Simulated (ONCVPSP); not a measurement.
# Copper: generating and testing an ONCV potential

Task: generate the file, and judge it by its errors in other configurations, its logarithmic derivatives, its ghosts and its cutoff.

The numbers are computed with ONCVPSP 4.0.1.1 (patched build) (PBEsol, scalar-relativistic, spin-unpolarised reference atom).

**1. The atom and the settings**

Typed settings, in words:

- element: copper (Cu, Z = 29)
- type: optimised norm-conserving Vanderbilt (ONCV)
- frozen core: [Ne] 3s2
- valence charge: 17
- reference configuration: 3p6 3d10 4s1
- partial waves: 4s: rc 2.00 bohr, ncon 3, nbas 6, qcut 3.1 1/bohr, 2 projectors, debl 0.9 Ha; 3p: rc 0.70 bohr, ncon 5, nbas 10, qcut 10.9 1/bohr, 2 projectors, debl 0.5 Ha; 3d: rc 1.10 bohr, ncon 4, nbas 9, qcut 16.4 1/bohr, 2 projectors, debl 1.1 Ha
- local potential: polynomial inside 0.50 bohr (lpopt 5, dvloc0 0 Ha)
- core correction: Teter function fitted to the true core (icmod 2), fcfact 0.3

An earlier all-electron run gives the scale for the radii.

All-electron outer shells of the reference configuration (PBEsol, scalar-relativistic, ld1.x):

| shell | level (eV) | outermost node (bohr) | outermost maximum (bohr) |
| --- | --- | --- | --- |
| 3s | -114.40 | 0.29 | 0.61 |
| 3p | -72.00 | 0.26 | 0.62 |
| 3d | -5.06 | – | 0.60 |
| 4s | -4.61 | 0.89 | 2.27 |
| 4p | -0.64 | 0.98 | 3.56 |

**2. The generation run**

The input, Cu.dat:

```
# ATOM AND REFERENCE CONFIGURATION
# atsym  z   nc   nv     iexc    psfile
  Cu 29.00    4    3  -116133      upf
#
#   n    l    f
    1    0    2.00
    2    0    2.00
    2    1    6.00
    3    0    2.00
    3    1    6.00
    3    2   10.00
    4    0    1.00
#
# PSEUDOPOTENTIAL AND OPTIMIZATION
# lmax
    2
#
#   l,   rc,      ep,       ncon, nbas, qcut
    0    2.00    0.00    3    6    3.10
    1    0.70    0.00    5   10   10.90
    2    1.10    0.00    4    9   16.40
#
# LOCAL POTENTIAL
# lloc, lpopt,  rc(5),   dvloc0
    4    5    0.50    0.00
#
# VANDERBILT-KLEINMAN-BYLANDER PROJECTORs
# l, nproj, debl
    0    2    0.90
    1    2    0.50
    2    2    1.10
#
# MODEL CORE CHARGE
# icmod, fcfact, rcfact
    2    0.30    0.95
#
# LOG DERIVATIVE ANALYSIS
# epsh1, epsh2, depsh
   -4.00    5.00    0.02
#
# OUTPUT GRID
# rlmax, drl
    6.00    0.01
#
# TEST CONFIGURATIONS
# ncnf
    4
# nvcnf
#   n    l    f
    3
    3    1    6.00
    3    2   10.00
    4    0    0.00
#
    3
    3    1    6.00
    3    2    9.00
    4    0    0.00
#
    3
    3    1    6.00
    3    2    8.00
    4    0    0.00
#
    3
    3    1    6.00
    3    2   10.00
    4    0    0.50
#
```

The run is started by

```sh
$ oncvpsp.x < Cu.dat > Cu.out
```

What the program wrote to Cu.out (without the consistency checks and plot data):

```text
ONCVPSP  (Optimized Norm-Conservinng Vanderbilt PSeudopotential)
scalar-relativistic version 4.0.1.1, modified

#   n    l    f        energy (Ha)
    1    0    2.00    -3.2497347E+02
    2    0    2.00    -3.9007500E+01
    2    1    6.00    -3.3677990E+01
    3    0    2.00    -4.2042910E+00
    3    1    6.00    -2.6459231E+00
    3    2   10.00    -1.8594224E-01
    4    0    1.00    -1.6936025E-01

Reference configufation results
  iterations    41
  all-electron total energy (Ha)   -1.65349048D+03

Begin loop to  construct optimized pseudo wave functions
and semi-local pseudopoentials for all angular momenta

   Wellstate for l =  0  n =  5
     eigenvalue =   0.7306
     asymptotic potential =   1.2306
     half-point radius =  4.2494

Calculating optimized projector #   1

 for l=   0

    Fraction of norm inside rc  0.235066
    Optimizing pswf for qcut=   3.11 a_B^-1,  ecut=   4.83 Ha
    Residual kinetic energy error=  9.57D-04 Ha

    Energy error per electron        Cutoff
         Ha          eV             Ha
         0.01000     0.27211        2.71
         0.00100     0.02721        4.96
         0.00010     0.00272       18.82
         0.00001     0.00027       32.64

Calculating optimized projector #   2

 for l=   0

    Fraction of norm inside rc  0.211915
    Optimizing pswf for qcut=   3.11 a_B^-1,  ecut=   4.83 Ha
    Residual kinetic energy error=  2.79D-03 Ha

    Energy error per electron        Cutoff
         Ha          eV             Ha
         0.01000     0.27211        3.91
         0.00100     0.02721        5.94
         0.00010     0.00272       21.15
         0.00001     0.00027       47.64

WARNING wellstate: negative energy specified for n= 4 l=  1
WARNING scattering state with energy  0.25000000
WARNING will be used for the first projector

   Wellstate for l =  1  n =  4
     eigenvalue =   0.2500
     asymptotic potential =   0.7500
     half-point radius =  3.6416

Calculating optimized projector #   1

 for l=   1

    Fraction of norm inside rc  0.487112
    Optimizing pswf for qcut=  10.88 a_B^-1,  ecut=  59.23 Ha
    Residual kinetic energy error=  4.05D-03 Ha

    Energy error per electron        Cutoff
         Ha          eV             Ha
         0.01000     0.27211       34.42
         0.00100     0.02721      206.55
         0.00010     0.00272      625.75
         0.00001     0.00027      711.01

Calculating optimized projector #   2

 for l=   1

    Fraction of norm inside rc  0.027680
    Optimizing pswf for qcut=  10.88 a_B^-1,  ecut=  59.23 Ha
    Residual kinetic energy error=  3.33D-04 Ha

    Energy error per electron        Cutoff
         Ha          eV             Ha
         0.01000     0.27211       24.45
         0.00100     0.02721       34.77
         0.00010     0.00272      200.47
         0.00001     0.00027      792.09

   Wellstate for l =  2  n =  4
     eigenvalue =   0.9141
     asymptotic potential =   1.4141
     half-point radius =  3.2909

Calculating optimized projector #   1

 for l=   2

    Fraction of norm inside rc  0.656064
    Optimizing pswf for qcut=  16.40 a_B^-1,  ecut= 134.41 Ha
    Residual kinetic energy error=  1.47D-05 Ha

    Energy error per electron        Cutoff
         Ha          eV             Ha
         0.01000     0.27211       76.56
         0.00100     0.02721       92.20
         0.00010     0.00272      105.92
         0.00001     0.00027      317.93

Calculating optimized projector #   2

 for l=   2

    Fraction of norm inside rc  0.095536
    Optimizing pswf for qcut=  16.40 a_B^-1,  ecut= 134.41 Ha
    Residual kinetic energy error=  1.93D-08 Ha

    Energy error per electron        Cutoff
         Ha          eV             Ha
         0.01000     0.27211       67.06
         0.00100     0.02721       85.35
         0.00010     0.00272      100.20
         0.00001     0.00027      112.33

Construct Vanderbilt / Kleinmman-Bylander projectors

B matrix Hermiticity error, ll=   0
   1   2    3.4679E-05

  Orthonormal projector coefficients  1.2377E+01  6.2481E-01

B matrix Hermiticity error, ll=   1
   1   2    3.5082E-04

  Orthonormal projector coefficients  4.6703E+01  1.4139E+01

B matrix Hermiticity error, ll=   2
   1   2    1.3826E-04

  Orthonormal projector coefficients -6.9040E+00 -6.2524E+00

Model core correction analysis
  based on d2Exc/dn_idn_j

d2excae - all-electron derivatives

   -3.792420D-02   -2.718616D-02   -1.868360D-03
   -2.718637D-02   -2.463616D-02   -7.531538D-03
   -1.868159D-03   -7.528075D-03   -3.748604D-02

d2excps - pseudofunction derivatives with no core correction

   -4.340879D-02   -3.312655D-02   -1.629958D-03
   -3.312685D-02   -2.844147D-02   -7.528567D-03
   -1.629749D-03   -7.525064D-03   -3.748510D-02

rms 2nd derivative error    3.578520E-03

amplitude prefactor, scale prefactor
    1.8514    1.7628

d2excps - pseudofunction derivatives with core correction

   -3.943127D-02   -3.044421D-02   -1.614383D-03
   -3.044442D-02   -2.649985D-02   -7.518360D-03
   -1.614173D-03   -7.514857D-03   -3.748508D-02

rms 2nd derivative error    1.735375E-03

Pseudoatom total energy -149.105641

Diagnostic tests using Vanderbilt-Kleinman-Bylander pseudopotentials
  1 or more projectors used as specified by nproj input data

   l    rcore       rmatch      e in        delta e   norm test  slope test

   0   2.0074023   2.0683513  -0.1693602   0.0000157   1.0000487   0.9995592
   0   2.0074023   2.0683513   0.7306397   0.0000865   1.0001118   1.0001118

   1   0.7004704   0.7217382  -2.6459231  -0.0000899   1.0002255   1.0003515
   1   0.7004704   0.7217382   0.2500000   0.0000682   1.0005609   1.0005609

   2   1.1036626   1.1371722  -0.1859422  -0.0000058   1.0001365   1.0001388
   2   1.1036626   1.1371722   0.9140578  -0.0000108   1.0003041   1.0003041

 Testing for bound ghosts
   n   l    E NL Schr. Eq   E Basis Diag.   E Cutoff

       0                      -19.502485     30.89  WARNING - GHOST(-)
   1   0       -0.169345       -0.155845     30.89

   2   1       -2.646013       -2.627871   1016.89

   3   2       -0.185948       -0.170518    363.70

 Testing for highly-localized positive-energy ghosts
       l    <radius>/rc     E Basis Diag.   E Cutoff

       0        0.619814        3.308690     30.89  WARNING - GHOST(+)

Test configuration 0

   n   l     f        eae           eps        diff
   1   0  2.0000 -324.97347039
   2   0  2.0000  -39.00749990
   2   1  6.0000  -33.67798976
   3   0  2.0000   -4.20429104
   3   1  6.0000   -2.64592314   -2.64601302   -8.99D-05
   3   2 10.0000   -0.18594224   -0.18594801   -5.77D-06
   4   0  1.0000   -0.16936025   -0.16934460    1.57D-05

    Total energies and differences
      AE_ref= -1.65349048D+03  AE_tst= -1.65349048D+03  dif=  0.00D+00
      PS_ref= -1.49105641D+02  PS_tst= -1.49105641D+02  dif= -7.11D-13
      PSP excitation error=  7.11D-13

Test configuration 1

   n   l     f        eae           eps        diff
   1   0  2.0000 -325.28907822
   2   0  2.0000  -39.31314948
   2   1  6.0000  -33.98450218
   3   0  2.0000   -4.51954537
   3   1  6.0000   -2.96243084   -2.96104813    1.38D-03
   3   2 10.0000   -0.50135177   -0.50096789    3.84D-04

    Total energies and differences
      AE_ref= -1.65349048D+03  AE_tst= -1.65319260D+03  dif=  2.98D-01
      PS_ref= -1.49105641D+02  PS_tst= -1.48807442D+02  dif=  2.98D-01
      PSP excitation error= -3.21D-04

Test configuration 2

   n   l     f        eae           eps        diff
   1   0  2.0000 -325.91458699
   2   0  2.0000  -39.95090070
   2   1  6.0000  -34.62084051
   3   0  2.0000   -5.14282741
   3   1  6.0000   -3.58067272   -3.57958026    1.09D-03
   3   2  9.0000   -1.08797326   -1.08708132    8.92D-04

    Total energies and differences
      AE_ref= -1.65349048D+03  AE_tst= -1.65240935D+03  dif=  1.08D+00
      PS_ref= -1.49105641D+02  PS_tst= -1.48024800D+02  dif=  1.08D+00
      PSP excitation error=  2.92D-04

Test configuration 3

psatom: WARNING lschvkbb convergence error n,l,iter=   3   2   3
ea(ii),et,emin,emax -1.859480E-01 -2.045428E-01 -2.045428E-01 -2.045428E-01
run_config: WARNING for fully non-local PS atom, stg. 1
 WARNING no output for configuration 4

Test configuration 4

   n   l     f        eae           eps        diff
   1   0  2.0000 -325.12316888
   2   0  2.0000  -39.15283676
   2   1  6.0000  -33.82370859
   3   0  2.0000   -4.35395164
   3   1  6.0000   -2.79618779   -2.79560863    5.79D-04
   3   2 10.0000   -0.33606044   -0.33586822    1.92D-04
   4   0  0.5000   -0.29626268   -0.29656706   -3.04D-04

    Total energies and differences
      AE_ref= -1.65349048D+03  AE_tst= -1.65337449D+03  dif=  1.16D-01
      PS_ref= -1.49105641D+02  PS_tst= -1.48989632D+02  dif=  1.16D-01
      PSP excitation error= -2.43D-05
```

It took 7.5 s on 1 thread of Neoverse-N1, shared host.

The projector energies used in the p channel were -2.646, 0.250 Ha; the program set a typed value aside.

All-electron and pseudo partial waves u(r) = r·R(r), from the program's wave files:

| r (bohr) | 4s AE | 4s PS | 3d AE | 3d PS |
| --- | --- | --- | --- | --- |
| 0.100 | 0.0883 | 0.0107 | 0.1034 | 0.0273 |
| 0.200 | 0.1290 | 0.0229 | 0.3853 | 0.1854 |
| 0.300 | -0.0346 | 0.0377 | 0.6606 | 0.4797 |
| 0.400 | -0.1846 | 0.0559 | 0.8480 | 0.7923 |
| 0.500 | -0.2508 | 0.0780 | 0.9443 | 0.9962 |
| 0.600 | -0.2396 | 0.1042 | 0.9712 | 1.0526 |
| 0.700 | -0.1771 | 0.1342 | 0.9536 | 1.0091 |
| 0.800 | -0.0878 | 0.1677 | 0.9112 | 0.9333 |
| 0.900 | 0.0115 | 0.2045 | 0.8567 | 0.8613 |
| 1.000 | 0.1103 | 0.2442 | 0.7977 | 0.7979 |
| 1.100 | 0.2027 | 0.2865 | 0.7386 | 0.7385 |
| 1.200 | 0.2857 | 0.3310 | 0.6818 | 0.6817 |
| 1.300 | 0.3583 | 0.3768 | 0.6284 | 0.6283 |
| 1.400 | 0.4203 | 0.4228 | 0.5789 | 0.5788 |
| 1.500 | 0.4722 | 0.4673 | 0.5333 | 0.5332 |
| 1.600 | 0.5148 | 0.5085 | 0.4915 | 0.4915 |
| 1.700 | 0.5489 | 0.5444 | 0.4534 | 0.4533 |
| 1.800 | 0.5755 | 0.5735 | 0.4186 | 0.4185 |
| 1.900 | 0.5954 | 0.5950 | 0.3868 | 0.3868 |
| 2.000 | 0.6095 | 0.6095 | 0.3578 | 0.3578 |
| 2.100 | 0.6184 | 0.6184 | 0.3313 | 0.3313 |
| 2.200 | 0.6229 | 0.6229 | 0.3071 | 0.3070 |
| 2.300 | 0.6236 | 0.6236 | 0.2848 | 0.2848 |
| 2.400 | 0.6209 | 0.6209 | 0.2644 | 0.2643 |
| 2.500 | 0.6155 | 0.6155 | 0.2456 | 0.2456 |
| 2.600 | 0.6076 | 0.6076 | 0.2283 | 0.2283 |

Densities times 4π (e/bohr³); a dash where the program caps the true core:

| r (bohr) | pseudo valence | true core | model core |
| --- | --- | --- | --- |
| 0.100 | 4.791 | – | 113.7 |
| 0.300 | 50.21 | 186.1 | 60.81 |
| 0.500 | 70.65 | 16.95 | 15.92 |
| 0.700 | 38.77 | 6.757 | 1.542 |
| 0.900 | 16.26 | 2.315 | 0.01332 |
| 1.100 | 7.044 | 0.6891 | 0.002352 |
| 1.300 | 3.254 | 0.1938 | 6.591e-06 |
| 1.500 | 1.64 | 0.05337 | 5.133e-05 |
| 1.700 | 0.9078 | 0.01461 | 1.041e-05 |
| 1.900 | 0.5445 | 0.004008 | 4.77e-07 |
| 2.100 | 0.3466 | 0.001105 | 0 |
| 2.300 | 0.2306 | 0.0003059 | 0 |
| 2.500 | 0.1584 | 8.529e-05 | 0 |

**3. The configuration tests of the same run**

1 test gave no usable energy difference (3p6 3d8 4s0).

The tests as a table, with energies relative to 3p6 3d10 4s1.

```tsv
valence configuration	charge	ΔE all-electron (eV)	error AE − PS (meV)
3p6 3d10 4s0	+1	8.106	-8.7
3p6 3d9 4s0	+2	29.419	+7.9
3p6 3d10 4s0.5	+0.5	3.156	-0.7
```

**4. Does it scatter like the atom?**

Taken from the files of the generation run. The phase is arctan(r·R′/R) of the radial function R, unwrapped, with energies in Ha. A pole is an energy at which the radial function vanishes at the test radius. The pseudo phase is shifted by a multiple of π to meet the all-electron one at the reference energy. Levels narrower than the energy grid can be missing from the poles. The last column is the largest difference on the grid between −0.5 and +0.5 Ha.

| channel | radius (bohr) | reference (Ha) | poles AE | poles PS | window around the reference with phases within 0.05 rad (Ha) | largest difference near zero (rad) |
| --- | --- | --- | --- | --- | --- | --- |
| s | 2.03 | -0.17 | 1.84 | 1.82, 3.48 | below 2.8 | 0.000 |
| p | 0.71 | -2.65 | none | none | the whole range | 0.000 |
| d | 1.12 | -0.19 | 1.31 | 1.31 | the whole range | 0.000 |

Phases (rad) along the scan:

| E (Ha) | s AE | s PS | d AE | d PS |
| --- | --- | --- | --- | --- |
| -3.98 | 1.363 | 1.341 | 1.088 | 1.088 |
| -3.50 | 1.326 | 1.319 | 1.032 | 1.032 |
| -3.02 | 1.294 | 1.290 | 0.953 | 0.953 |
| -2.54 | 1.252 | 1.249 | 0.837 | 0.836 |
| -2.06 | 1.190 | 1.188 | 0.649 | 0.649 |
| -1.58 | 1.087 | 1.085 | 0.328 | 0.328 |
| -1.10 | 0.878 | 0.877 | -0.189 | -0.189 |
| -0.62 | 0.340 | 0.340 | -0.741 | -0.741 |
| -0.14 | -0.646 | -0.646 | -1.111 | -1.111 |
| 0.34 | -1.169 | -1.169 | -1.329 | -1.329 |
| 0.82 | -1.378 | -1.378 | -1.468 | -1.468 |
| 1.30 | -1.488 | -1.488 | -1.569 | -1.569 |
| 1.78 | -1.563 | -1.565 | -1.650 | -1.650 |
| 2.26 | -1.625 | -1.633 | -1.722 | -1.722 |
| 2.74 | -1.688 | -1.728 | -1.792 | -1.792 |
| 3.22 | -1.769 | -3.849 | -1.868 | -1.868 |
| 3.70 | -1.901 | -4.805 | -1.957 | -1.957 |
| 4.18 | -2.219 | -4.941 | -2.070 | -2.071 |
| 4.66 | -3.252 | -5.152 | -2.225 | -2.226 |

**5. Plane-wave cutoff and ghosts**

From the same output: the cutoffs (Ha) at which the residual kinetic energy of the hardest occupied pseudo-wave falls to 1 and 0.1 mHa per electron are 207 Ha and 626 Ha.

The program's own ghost test: GHOST(-) flagged for s at -530.7 eV; GHOST(+) flagged for s at 90.0 eV.

Cutoff (Ha) at which the first wave of each channel reaches a given error (Ha per electron):

| error | s | p | d |
| --- | --- | --- | --- |
| 1.0e-02 | 2.7 | 34.4 | 76.6 |
| 3.2e-03 | 3.8 | 66.4 | 84.8 |
| 1.0e-03 | 5.0 | 206.6 | 92.2 |
| 3.2e-04 | 9.4 | 523.8 | 99.1 |
| 1.0e-04 | 18.8 | 625.7 | 105.9 |
| 3.2e-05 | 22.5 | 675.8 | 114.1 |
| 1.0e-05 | 32.6 | 711.0 | 317.9 |

**6. Outcome**

```
                                                quantity                                         value
  cutoffs for 1 and 0.1 mHa per electron, occupied waves                             207 Ha and 626 Ha
                                            bound ghosts                               s at -530.69 eV
                                          GHOST(+) flags                                    s at 90 eV
                            largest test error (AE − PS)  -8.7 meV, for 3p6 3d10 4s0 (1 test unsolved)
largest phase difference near zero energy, channels read                                     0.000 rad
 rms error of d²Exc/dn², without and with the model core                             3.58 and 1.74 mHa
                 projector energies reset by the program                           p: -2.646, 0.250 Ha
```

What this shows: A bound ghost (s) makes it unfit for use: electrons can fall into a state that the atom doesn't have. By total energies transferability is good where solved: the largest error is 8.7 meV on 8.1 eV, for 3p6 3d10 4s0. Atomic tests can pass in spite of a ghost, since they solve only for the levels asked. Of the tests 1 gave no usable energy difference, which is a warning in itself. By its cutoff, 207 Ha for the looser tolerance, it is very hard. The tighter tolerance needs 626 Ha, and converged work needs a cutoff nearer that. At the looser tolerance the 3p wave is the slowest; 3d needs 92 Ha. Near zero energy the phases of the channels with partial waves agree within 0.001 rad. The program also flags highly localised states, GHOST(+) (s). These are tests on the free atom; a crystal test is still owed.
